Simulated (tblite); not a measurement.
**C2H4AlClO (SMILES O[CH]1[CH2][Al]1[Cl]), step by step**

We compute energy and forces (IPEA1-xTB), then energy and gradient (IPEA1-xTB), then energy and gradient (IPEA1-xTB) of C2H4AlClO. The setting varied is the electronic temperature. 

The results are computed with tblite 0.8.0.

6 further runs of the same task are left out: 6 set aside as unsound or not needed.

**1. The structure to begin with**

C2H4AlClO has 9 atoms, charge 0, and is taken as a singlet. As SMILES, `O[CH]1[CH2][Al]1[Cl]`. The shape comes from a force field and isn't a relaxed structure. This is one conformer, not always the lowest.

Bond lengths: O1–C2 1.388 Å, C2–C3 1.504 Å, C2–Al4 1.990 Å, C3–Al4 1.933 Å, Al4–Cl5 2.218 Å, O1–H6 1.068 Å, C2–H7 1.091 Å, C3–H8 1.084 Å, C3–H9 1.155 Å. Some angles: O1–C2–C3 110.1°, O1–C2–Al4 112.9°, C3–C2–Al4 65.5°, C2–C3–Al4 69.5°, C2–Al4–C3 45.1°, C2–Al4–Cl5 148.7°, C3–Al4–Cl5 152.9°, O1–C2–H7 116.0°, C3–C2–H7 113.9°, Al4–C2–H7 126.5°.

**2. Energy and forces at IPEA1-xTB (electronic temperature 50 K) (run 1)**

script.py reads:

```python
import json
import numpy as np
from ase import Atom, Atoms
from tblite.ase import TBLite
from ase.units import Debye

system = Atoms([
    Atom("O", (0.234100, 1.246700, 0.999400)),
    Atom("C", (-0.406400, 0.082200, 0.599000)),
    Atom("C", (0.604900, -0.937200, 0.150600)),
    Atom("Al", (-0.337400, -0.203700, -1.369100)),
    Atom("Cl", (-0.424500, 0.652000, -3.413300)),
    Atom("H", (-0.553800, 1.967900, 0.989700)),
    Atom("H", (-1.157000, -0.312000, 1.286300)),
    Atom("H", (0.433200, -1.962500, 0.457100)),
    Atom("H", (1.695500, -0.579700, 0.283200)),
])
start = system.get_positions()

system.calc = TBLite(method="IPEA1-xTB", multiplicity=1, electronic_temperature=50)
print(f"E: {system.get_potential_energy():.6f} eV")
print(f"Dipole: {np.linalg.norm(system.get_dipole_moment()) / Debye:.4f} D")
for a, q in zip(system, system.get_charges()):
    print(f"{a.symbol}{a.index + 1} {q:+.4f}")
print("Forces (eV/angstrom):")
for a, F in zip(system, system.get_forces()):
    print(f"{a.symbol:<2} {F[0]:11.6f} {F[1]:11.6f} {F[2]:11.6f}")
json.dump(dict(energy=system.get_potential_energy(), forces=system.get_forces().tolist(), dipole=system.get_dipole_moment().tolist(), charges=system.get_charges().tolist(),
               symbols=system.get_chemical_symbols(), start=start.tolist(), final=system.positions.tolist()), open("results.json", "w"))
```

The run is started by

```bash
$ python script.py
```

Log:

```text
------------------------------------------------------------
  cycle        total energy    energy error   density error
------------------------------------------------------------
      1     -17.22127167058  -1.7348834E+01   5.1434237E-01
      2     -17.18827203010   3.2999640E-02   3.0770164E-01
      3     -16.75183776091   4.3643427E-01   3.6417702E-01
      4     -17.37429650868  -6.2245875E-01   1.3307407E-01
      5     -17.40311023673  -2.8813728E-02   4.9305397E-02
      6     -17.40779480160  -4.6845649E-03   3.6835343E-02
      7     -17.40882183090  -1.0270293E-03   9.6086575E-03
      8     -17.40897117060  -1.4933970E-04   1.0259983E-02
      9     -17.40920450631  -2.3333571E-04   1.3919172E-03
     10     -17.40921074450  -6.2381904E-06   6.4347758E-04
     11     -17.40921189979  -1.1552957E-06   3.6990705E-04
     12     -17.40921240131  -5.0151664E-07   1.9128185E-05
------------------------------------------------------------

 total:                                   0.006 sec
E: -473.728799 eV
Dipole: 3.2963 D
O1 -0.2987
C2 +0.0048
C3 -0.1113
Al4 +0.2758
Cl5 -0.1765
H6 +0.1999
H7 +0.0186
H8 +0.0415
H9 +0.0459
Forces (eV/angstrom):
O    -3.303275    3.071795    0.094675
C    -3.597709    2.004454   -0.926194
C     4.898054   -1.973501   -2.531535
Al   -0.514146    1.072582   -1.104805
Cl    0.261410   -0.645204    1.463243
H     3.400096   -2.345278    0.563270
H     0.186946    0.021704    0.940449
H     0.354155   -0.265279    1.093665
H    -1.685530   -0.941273    0.407232
```

Run time: 0.16 s. Hardware: 1 thread of Intel Xeon Platinum 8488C (Sapphire Rapids), shared host.

**3. Energy and gradient at IPEA1-xTB (run 2)**

run.py reads:

```python
# IPEA1-xTB energy and gradient with ASE
import json
import numpy as np
from ase import Atom, Atoms
from tblite.ase import TBLite
from ase.units import kJ, mol as mol_
from ase.units import Debye

molecule = Atoms([
    Atom("O", (0.234100, 1.246700, 0.999400)),
    Atom("C", (-0.406400, 0.082200, 0.599000)),
    Atom("C", (0.604900, -0.937200, 0.150600)),
    Atom("Al", (-0.337400, -0.203700, -1.369100)),
    Atom("Cl", (-0.424500, 0.652000, -3.413300)),
    Atom("H", (-0.553800, 1.967900, 0.989700)),
    Atom("H", (-1.157000, -0.312000, 1.286300)),
    Atom("H", (0.433200, -1.962500, 0.457100)),
    Atom("H", (1.695500, -0.579700, 0.283200)),
])
start = molecule.get_positions()

molecule.calc = TBLite(method="IPEA1-xTB", charge=0, electronic_temperature=300)
print(f"Energy: {molecule.get_potential_energy() / (kJ / mol_):.6f} kJ/mol")
print(f"Dipole: {np.linalg.norm(molecule.get_dipole_moment()) / Debye:.4f} D")
print("Charges:", np.round(molecule.get_charges(), 4))
print("Forces (eV/angstrom):")
for a, F in zip(molecule, molecule.get_forces()):
    print(f"{a.symbol:<2} {F[0]:11.6f} {F[1]:11.6f} {F[2]:11.6f}")
json.dump(dict(energy=molecule.get_potential_energy(), forces=molecule.get_forces().tolist(), dipole=molecule.get_dipole_moment().tolist(), charges=molecule.get_charges().tolist(),
               symbols=molecule.get_chemical_symbols(), start=start.tolist(), final=molecule.positions.tolist()), open("results.json", "w"))
```

The run is started by

```bash
$ python run.py
```

Log:

```text
------------------------------------------------------------
  cycle        total energy    energy error   density error
------------------------------------------------------------
      1     -17.22127167098  -1.7348834E+01   5.1434237E-01
      2     -17.18827348859   3.2998182E-02   3.0770106E-01
      3     -16.75184052414   4.3643296E-01   3.6417640E-01
      4     -17.37429604680  -6.2245552E-01   1.3307433E-01
      5     -17.40311038904  -2.8814342E-02   4.9304935E-02
      6     -17.40779485759  -4.6844685E-03   3.6835077E-02
      7     -17.40882187220  -1.0270146E-03   9.6084531E-03
      8     -17.40897118872  -1.4931652E-04   1.0260013E-02
      9     -17.40920453071  -2.3334199E-04   1.3917619E-03
     10     -17.40921076678  -6.2360691E-06   6.4333705E-04
     11     -17.40921192142  -1.1546406E-06   3.6983633E-04
     12     -17.40921242275  -5.0133194E-07   1.9115920E-05
------------------------------------------------------------

 total:                                   0.007 sec
Energy: -45707.880927 kJ/mol
Dipole: 3.2963 D
Charges: [-0.2987  0.0048 -0.1113  0.2758 -0.1765  0.1999  0.0186  0.0415  0.0459]
Forces (eV/angstrom):
O    -3.303283    3.071789    0.094666
C    -3.597651    2.004423   -0.926161
C     4.898028   -1.973469   -2.531485
Al   -0.514156    1.072568   -1.104832
Cl    0.261410   -0.645192    1.463224
H     3.400094   -2.345276    0.563269
H     0.186940    0.021706    0.940440
H     0.354152   -0.265279    1.093655
H    -1.685533   -0.941271    0.407223
```

Wall time 0.16 s (1 thread of Intel Xeon Platinum 8488C (Sapphire Rapids), shared host).

**4. Energy and gradient at IPEA1-xTB (electronic temperature 1000 K) (run 3)**

job.py reads:

```python
import json
import numpy as np
from ase import Atom, Atoms
from tblite.ase import TBLite
from ase.units import Debye

molecule = Atoms([
    Atom("O", (0.234100, 1.246700, 0.999400)),
    Atom("C", (-0.406400, 0.082200, 0.599000)),
    Atom("C", (0.604900, -0.937200, 0.150600)),
    Atom("Al", (-0.337400, -0.203700, -1.369100)),
    Atom("Cl", (-0.424500, 0.652000, -3.413300)),
    Atom("H", (-0.553800, 1.967900, 0.989700)),
    Atom("H", (-1.157000, -0.312000, 1.286300)),
    Atom("H", (0.433200, -1.962500, 0.457100)),
    Atom("H", (1.695500, -0.579700, 0.283200)),
])
start = molecule.get_positions()

molecule.calc = TBLite(method="IPEA1-xTB", electronic_temperature=1000)
print(f"Potential energy: {molecule.get_potential_energy():.6f} eV")
print(f"Dipole: {np.linalg.norm(molecule.get_dipole_moment()) / Debye:.4f} D")
for a, q in zip(molecule, molecule.get_charges()):
    print(f"{a.symbol}{a.index + 1} {q:+.4f}")
print("Forces (eV/angstrom):")
for a, F in zip(molecule, molecule.get_forces()):
    print(f"{a.symbol:<2} {F[0]:11.6f} {F[1]:11.6f} {F[2]:11.6f}")
json.dump(dict(energy=molecule.get_potential_energy(), forces=molecule.get_forces().tolist(), dipole=molecule.get_dipole_moment().tolist(), charges=molecule.get_charges().tolist(),
               symbols=molecule.get_chemical_symbols(), start=start.tolist(), final=molecule.positions.tolist()), open("results.json", "w"))
```

The run is started by

```bash
$ python job.py
```

Log:

```text
------------------------------------------------------------
  cycle        total energy    energy error   density error
------------------------------------------------------------
      1     -17.22171361622  -1.7349276E+01   5.1411754E-01
      2     -17.19742057739   2.4293039E-02   3.0446742E-01
      3     -16.76694010237   4.3048048E-01   3.6067516E-01
      4     -17.37233695712  -6.0539685E-01   1.3351796E-01
      5     -17.40422851683  -3.1891560E-02   4.6154502E-02
      6     -17.40834272139  -4.1142046E-03   3.4710605E-02
      7     -17.40923551441  -8.9279302E-04   9.6131112E-03
      8     -17.40934338080  -1.0786638E-04   9.4175132E-03
      9     -17.40953401298  -1.9063218E-04   1.1602985E-03
     10     -17.40953765972  -3.6467463E-06   4.3298892E-04
     11     -17.40953793894  -2.7921925E-07   2.9262128E-04
     12     -17.40953825404  -3.1509917E-07   8.8454655E-06
------------------------------------------------------------

 total:                                   0.007 sec
Potential energy: -473.737666 eV
Dipole: 3.3819 D
O1 -0.2977
C2 +0.0046
C3 -0.1103
Al4 +0.2739
Cl5 -0.1793
H6 +0.2005
H7 +0.0203
H8 +0.0416
H9 +0.0465
Forces (eV/angstrom):
O    -3.339066    3.043267    0.055101
C    -3.340715    1.871759   -0.781222
C     4.781931   -1.835052   -2.308076
Al   -0.560085    1.013244   -1.219539
Cl    0.261878   -0.591547    1.378845
H     3.392211   -2.336222    0.559272
H     0.161209    0.031535    0.896718
H     0.338683   -0.262031    1.049536
H    -1.696046   -0.934953    0.369366
```

Run time: 0.18 s. Hardware: 1 thread of Intel Xeon Platinum 8488C (Sapphire Rapids), shared host.

**5. Summary of results**

| quantity | value |
| --- | --- |
| run 1, IPEA1-xTB: total energy | -17.40921 Eh |
| run 1, IPEA1-xTB: dipole moment | 3.30 D |
| run 1, IPEA1-xTB: largest force on an atom | 5.856 eV/Å |
| run 3, IPEA1-xTB: total energy | -17.40954 Eh |
| run 3, IPEA1-xTB: dipole moment | 3.38 D |
| run 3, IPEA1-xTB: largest force on an atom | 5.618 eV/Å |

The largest force (run 1, IPEA1-xTB) is 5.86 eV/Å: the shape isn't a stationary point for this species at this level. The largest force (run 3, IPEA1-xTB) is 5.62 eV/Å: the shape isn't a stationary point for this species at this level. The largest force (run 2, IPEA1-xTB) is 5.86 eV/Å: the shape isn't a stationary point for this species at this level. Mulliken charges (run 3, IPEA1-xTB) run from -0.30 on O1 to +0.27 on Al4.
